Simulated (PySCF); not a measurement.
# C₅H₆NO−: runs on many settings, part 2 of 2

PySCF 2.14.0. Atoms count from 0.

## Step 5: Indirect couplings: B3LYP/6-31++G**

The job: settings as JSON, then the geometry in Å.

```
{"job": {"kind": "j", "xc": "B3LYP", "basis": "6-31++G**", "scf": {"level_shift": 0.2}}, "charge": -1, "multiplicity": 1}
N     -1.875780    -0.106399     2.047378
C     -1.612634    -0.189141     0.926674
C     -1.268490    -0.288422    -0.441013
C      0.283260    -0.046139    -0.821237
O      0.506755    -0.156108    -2.078529
C      1.219946    -0.516378     0.288549
C      0.942403     0.967726     0.110243
H     -1.832631     0.448362    -1.019817
H     -1.511416    -1.287860    -0.812954
H      0.823543    -0.995282     1.176400
H      2.206833    -0.863600     0.008915
H      1.751348     1.570808    -0.282811
H      0.362475     1.462919     0.880475
```

Level: B3LYP/6-31++G** indirect spin-spin coupling, non-relativistic, gas phase.

Log:

```text
final grid: 110472 points
cycle   1  E = -323.8543393377  dE =  1.089e+00  |g| = 1.035e+00  |ddm| = 6.005e+00
cycle   2  E = -323.6009273450  dE =  2.534e-01  |g| = 1.606e+00  |ddm| = 1.304e+01
cycle   3  E = -324.0649251477  dE = -4.640e-01  |g| = 3.946e-01  |ddm| = 3.401e+00
cycle   4  E = -324.0991785400  dE = -3.425e-02  |g| = 9.715e-02  |ddm| = 2.293e+00
cycle   5  E = -324.1017766072  dE = -2.598e-03  |g| = 1.595e-02  |ddm| = 1.162e+00
cycle   6  E = -324.1018910152  dE = -1.144e-04  |g| = 1.634e-02  |ddm| = 6.410e-01
cycle   7  E = -324.1019628313  dE = -7.182e-05  |g| = 7.287e-03  |ddm| = 3.826e-01
cycle   8  E = -324.1019816086  dE = -1.878e-05  |g| = 2.364e-03  |ddm| = 1.934e-01
cycle   9  E = -324.1019860704  dE = -4.462e-06  |g| = 8.592e-04  |ddm| = 1.046e-01
cycle  10  E = -324.1019874715  dE = -1.401e-06  |g| = 5.509e-04  |ddm| = 5.532e-02
cycle  11  E = -324.1019880434  dE = -5.719e-07  |g| = 3.478e-04  |ddm| = 3.155e-02
cycle  12  E = -324.1019882705  dE = -2.272e-07  |g| = 2.095e-04  |ddm| = 1.943e-02
cycle  13  E = -324.1019883559  dE = -8.541e-08  |g| = 1.293e-04  |ddm| = 1.165e-02
cycle  14  E = -324.1019883871  dE = -3.116e-08  |g| = 8.906e-05  |ddm| = 7.188e-03
cycle  15  E = -324.1019883990  dE = -1.190e-08  |g| = 5.820e-05  |ddm| = 4.467e-03
cycle  16  E = -324.1019884035  dE = -4.504e-09  |g| = 3.181e-05  |ddm| = 2.678e-03
cycle  17  E = -324.1019884051  dE = -1.550e-09  |g| = 1.967e-05  |ddm| = 1.567e-03
cycle  18  E = -324.1019884056  dE = -5.575e-10  |g| = 1.116e-05  |ddm| = 9.188e-04
level shift removed, Fock matrix diagonalised once more
converged SCF energy = -324.1019884056

Indirect spin-spin couplings (Hz)
  i      j    bonds     total        FC       PSO       DSO        SD
  0 N    1 C    1    -16.645   -13.413     1.310    -0.018    -4.524
  0 N    2 C    2      3.979     3.561     0.421     0.066    -0.069
  0 N    3 C    3     -0.798    -0.759     0.007     0.019    -0.064
  0 N    4 O    4     -0.182     0.152    -0.365    -0.019     0.050
  0 N    7 H    3     -2.536    -2.524    -0.239     0.198     0.030
  0 N    8 H    3     -2.536    -2.526    -0.237     0.197     0.030
  1 C    2 C    1     78.995    80.862    -2.140     0.273         -
  1 C    3 C    2     -0.825    -0.847    -0.059     0.081         -
  1 C    4 O    3     -1.607    -1.741     0.099     0.035         -
  1 C    5 C    3     -0.153    -0.198    -0.015     0.060         -
  1 C    6 C    3     -0.150    -0.196    -0.015     0.060         -
  1 C    7 H    2     -5.901    -5.735    -0.160    -0.006         -
  1 C    8 H    2     -5.874    -5.708    -0.160    -0.006         -
  1 C    9 H    4      0.277     0.091    -0.307     0.493         -
  1 C   12 H    4      0.280     0.092    -0.308     0.495         -
  2 C    3 C    1     50.928    50.856    -0.242     0.314         -
  2 C    4 O    2     -5.981    -6.931     0.952    -0.002         -
  2 C    5 C    2      7.247     7.337    -0.115     0.025         -
  2 C    6 C    2      7.241     7.332    -0.116     0.026         -
  2 C    7 H    1    164.384   162.640     0.774     0.970         -
  2 C    8 H    1    164.320   162.576     0.773     0.970         -
  2 C    9 H    3      2.257     2.186    -0.079     0.150         -
  2 C   10 H    3      0.882     0.993     0.262    -0.373         -
  2 C   11 H    3      0.885     0.996     0.262    -0.373         -
  2 C   12 H    3      2.280     2.208    -0.080     0.151         -
  3 C    4 O    1     15.928    10.248     5.820    -0.140         -
  3 C    5 C    1     33.064    33.878    -1.097     0.282         -
  3 C    6 C    1     33.006    33.819    -1.096     0.282         -
  3 C    7 H    2     -5.795    -6.014    -0.007     0.227         -
  3 C    8 H    2     -5.789    -6.009    -0.007     0.226         -
  3 C    9 H    2     -1.643    -1.662     0.104    -0.084         -
  3 C   10 H    2     -2.079    -2.128     0.148    -0.099         -
  3 C   11 H    2     -2.086    -2.134     0.149    -0.100         -
  3 C   12 H    2     -1.641    -1.660     0.103    -0.083         -
  4 O    5 C    2     -3.187    -3.809     0.593     0.029         -
  4 O    6 C    2     -3.179    -3.800     0.593     0.029         -
  4 O    7 H    3     -0.405    -0.332    -0.067    -0.006         -
  4 O    8 H    3     -0.410    -0.336    -0.067    -0.006         -
  4 O    9 H    3     -0.013    -0.243    -0.042     0.272         -
  4 O   10 H    3     -0.830    -0.654    -0.219     0.043         -
  4 O   11 H    3     -0.829    -0.653    -0.219     0.043         -
  4 O   12 H    3     -0.011    -0.242    -0.041     0.272         -
  5 C    6 C    1     17.813    17.203     0.403     0.207         -
  5 C    7 H    3      3.960     4.140     0.234    -0.414         -
  5 C    8 H    3      2.179     2.212     0.045    -0.078         -
  5 C    9 H    1    161.239   159.398     0.890     0.952         -
  5 C   10 H    1    166.425   164.682     0.840     0.903         -
  5 C   11 H    2     -2.765    -3.019     0.508    -0.254         -
  5 C   12 H    2     -3.251    -3.608     0.586    -0.229         -
  6 C    7 H    3      2.196     2.228     0.044    -0.076         -
  6 C    8 H    3      3.971     4.151     0.234    -0.414         -
  6 C    9 H    2     -3.250    -3.607     0.586    -0.229         -
  6 C   10 H    2     -2.771    -3.025     0.507    -0.254         -
  6 C   11 H    1    166.412   164.669     0.840     0.903         -
  6 C   12 H    1    161.231   159.387     0.891     0.952         -
  7 H    8 H    2    -17.450   -17.243     1.780    -1.986         -
  7 H    9 H    4     -0.363     0.136     1.084    -1.584         -
  7 H   10 H    4      0.871     1.460     1.302    -1.890         -
  7 H   11 H    4     -0.435    -0.108     0.737    -1.064         -
  7 H   12 H    4     -0.383    -0.424    -0.020     0.061         -
  8 H    9 H    4     -0.382    -0.420    -0.014     0.052         -
  8 H   10 H    4     -0.437    -0.109     0.740    -1.068         -
  8 H   11 H    4      0.879     1.468     1.302    -1.891         -
  8 H   12 H    4     -0.350     0.149     1.085    -1.584         -
  9 H   10 H    2     -5.694    -5.233     2.173    -2.634         -
  9 H   11 H    3      4.070     4.769     1.798    -2.497         -
  9 H   12 H    3     10.144     9.948     0.173     0.023         -
 10 H   11 H    3      9.187     9.027     0.272    -0.113         -
 10 H   12 H    3      4.098     4.798     1.798    -2.498         -
 11 H   12 H    2     -5.690    -5.229     2.173    -2.634         -
```

It took 15 s on 1 thread of AMD EPYC 9R45, shared host; peak memory 0.83 GiB.

The basis is not made for couplings: without tight functions at the nuclei these values are rough.

This run: J(C5,H10) 166.4 Hz, J(C2,H7) 164.4 Hz, J(C5,H9) 161.2 Hz (means over like pairs).

## Step 6: Shielding tensors: mPW1PW91/STO-3G

Same as in step 5 but for these lines:

```diff
@@ -1,2 +1,2 @@
-{"job": {"kind": "j", "xc": "B3LYP", "basis": "6-31++G**", "scf": {"level_shift": 0.2}}, "charge": -1, "multiplicity": 1}
+{"job": {"kind": "nmr", "xc": "mPW1PW91", "basis": "STO-3G", "pop": true, "scf": {"conv": 1e-08}}, "charge": -1, "multiplicity": 1}
 N     -1.875780    -0.106399     2.047378
```

Level: GIAO mPW1PW91/STO-3G NMR shielding, non-relativistic, gas phase.

Log:

```text
final grid: 110472 points
cycle   1  E = -319.5016233318  dE =  1.486e+00  |g| = 7.659e-01  |ddm| = 5.016e+00
cycle   2  E = -313.9186653737  dE =  5.583e+00  |g| = 2.983e+00  |ddm| = 5.150e+00
cycle   3  E = -319.4392670902  dE = -5.521e+00  |g| = 9.749e-01  |ddm| = 4.902e+00
cycle   4  E = -319.7199155390  dE = -2.806e-01  |g| = 1.902e-01  |ddm| = 1.218e+00
cycle   5  E = -319.7290667395  dE = -9.151e-03  |g| = 7.772e-02  |ddm| = 3.441e-01
cycle   6  E = -319.7307709299  dE = -1.704e-03  |g| = 8.895e-03  |ddm| = 1.043e-01
cycle   7  E = -319.7308002956  dE = -2.937e-05  |g| = 2.964e-03  |ddm| = 1.859e-02
cycle   8  E = -319.7308031122  dE = -2.817e-06  |g| = 6.747e-04  |ddm| = 5.471e-03
cycle   9  E = -319.7308032699  dE = -1.577e-07  |g| = 8.351e-05  |ddm| = 1.140e-03
cycle  10  E = -319.7308032729  dE = -3.048e-09  |g| = 2.593e-05  |ddm| = 1.802e-04
converged SCF energy = -319.7308032729

GIAO shielding tensors (ppm)
atom      isotropic    diamagn.    paramagn.     s11        s22        s33       span
  0 N       65.356     322.909    -257.553    -37.204      1.293    231.979    269.183
  1 C      132.107     266.301    -134.194     66.150     71.368    258.803    192.653
  2 C      208.103     245.669     -37.566    193.175    206.160    224.975     31.800
  3 C      187.326     251.180     -63.854    149.344    155.609    257.024    107.680
  4 O      186.427     385.827    -199.400   -127.004    316.583    369.704    496.708
  5 C      223.111     254.096     -30.985    201.333    214.948    253.052     51.718
  6 C      223.089     254.107     -31.017    201.278    214.932    253.058     51.780
  7 H       31.781      30.605       1.176     26.352     30.394     38.598     12.246
  8 H       31.781      30.601       1.180     26.347     30.395     38.600     12.254
  9 H       33.260      34.869      -1.609     26.539     32.324     40.917     14.378
 10 H       34.017      33.038       0.980     27.676     30.705     43.672     15.996
 11 H       34.018      33.041       0.977     27.679     30.704     43.671     15.992
 12 H       33.263      34.876      -1.613     26.535     32.337     40.917     14.382
```

Wall time 2.5 s (1 thread of AMD EPYC 9R45, shared host).

Key values: δ C1 103.5, C3 48.3, C2 27.5, C5 12.6, H7 1.26, H9 -0.22 ppm (means over like atoms).

## Step 7: Comparing the runs: NMR shifts

Shifts (ppm) of some atoms, chosen among heavy atoms and hydrogens apart, means over like atoms, with basis size and wall time:

| run | C1 | C3 | C2 | H7 | H10 | N0 | O4 | functions | time |
| --- | --- | --- | --- | --- | --- | --- | --- | --- | --- |
| wB97X-D/pcSseg-1 | 133.9 | 69.4 | 33.7 | 2.10 | -0.23 | 277.4 | 112.5 | 149 | 10 s |
| mPW1PW91/STO-3G | 103.5 | 48.3 | 27.5 | 1.26 | -0.98 | 230.3 | 156.3 | 41 | 2.5 s |

## Step 8: Comparing the runs: spin-spin couplings

Couplings (Hz), each a mean over the pairs like the one named, with basis size and wall time:

| run | C5–H10 | C5–H9 | C2–H7 | C1–C2 | C2–C3 | C3–O4 | C3–C5 | functions | time |
| --- | --- | --- | --- | --- | --- | --- | --- | --- | --- |
| PBE0/def2-TZVP in dichloromethane | 145.4 | 141.6 | 130.3 | 60.3 | 30.7 | 35.5 | 17.8 | 253 | 19 s |
| B3LYP/6-31++G** | 166.4 | 161.2 | 164.4 | 79.0 | 50.9 | 15.9 | 33.0 | 162 | 15 s |

## Step 9: Outcome

What follows sums up all 2 parts.

```
                                                                  quantity                                            value
                            largest coupling of the table (PBE0/def2-TZVP)  1J(C,H) C5–H10, 145.4 Hz (mean over like pairs)
13C shifts against TMS (wB97X-D/pcSseg-1, means over atoms taken as alike)                      133.9, 69.4, 33.7, 14.0 ppm
 1H shifts against TMS (wB97X-D/pcSseg-1, means over atoms taken as alike)                            2.10, 0.41, -0.23 ppm
                                 15N shifts against NH3 (wB97X-D/pcSseg-1)                                        277.4 ppm
                                 17O shifts against H2O (wB97X-D/pcSseg-1)                                        112.5 ppm
                                                  range of the shift of N0                               230.3 to 277.4 ppm
                                  range of J(C5,H10), mean over like pairs                                145.4 to 166.4 Hz
                                             property runs in this session  5, of which 1 failed and 1 gave unsound results
```

In words: Single values in the summary come from the first sound run of each kind (wB97X-D/pcSseg-1; PBE0/def2-TZVP), which need not be the best level. In the run at PBE0/def2-TZVP, the largest coupling of the table is C5–H10 (mean over like pairs), 145.4 Hz, of which the Fermi-contact term gives 143.3 Hz. Couplings across rotatable bonds belong to this one conformer; where others are populated, the observed values are averages. At wB97X-D/pcSseg-1: The widest tensor belongs to N0: span 447 ppm, with a paramagnetic part of -356 ppm. Across the 2 runs the shift of N0 moves most, between 230.3 (mPW1PW91/STO-3G) and 277.4 ppm (wB97X-D/pcSseg-1). A minimal basis is unusable for shieldings, so that end is no result. The coupling C5–H10, as a mean over pairs of its kind, runs from 145.4 Hz (PBE0/def2-TZVP in dichloromethane) to 166.4 Hz (B3LYP/6-31++G**). Couplings from bases without tight functions are rough. At mPW1PW91/STO-3G the HOMO lies above zero (+5.20 eV), mostly from the minimal basis; counter-ions and solvent are missing.

The anion's highest level is positive in at least one run, so there the basis alone may hold the extra electron.
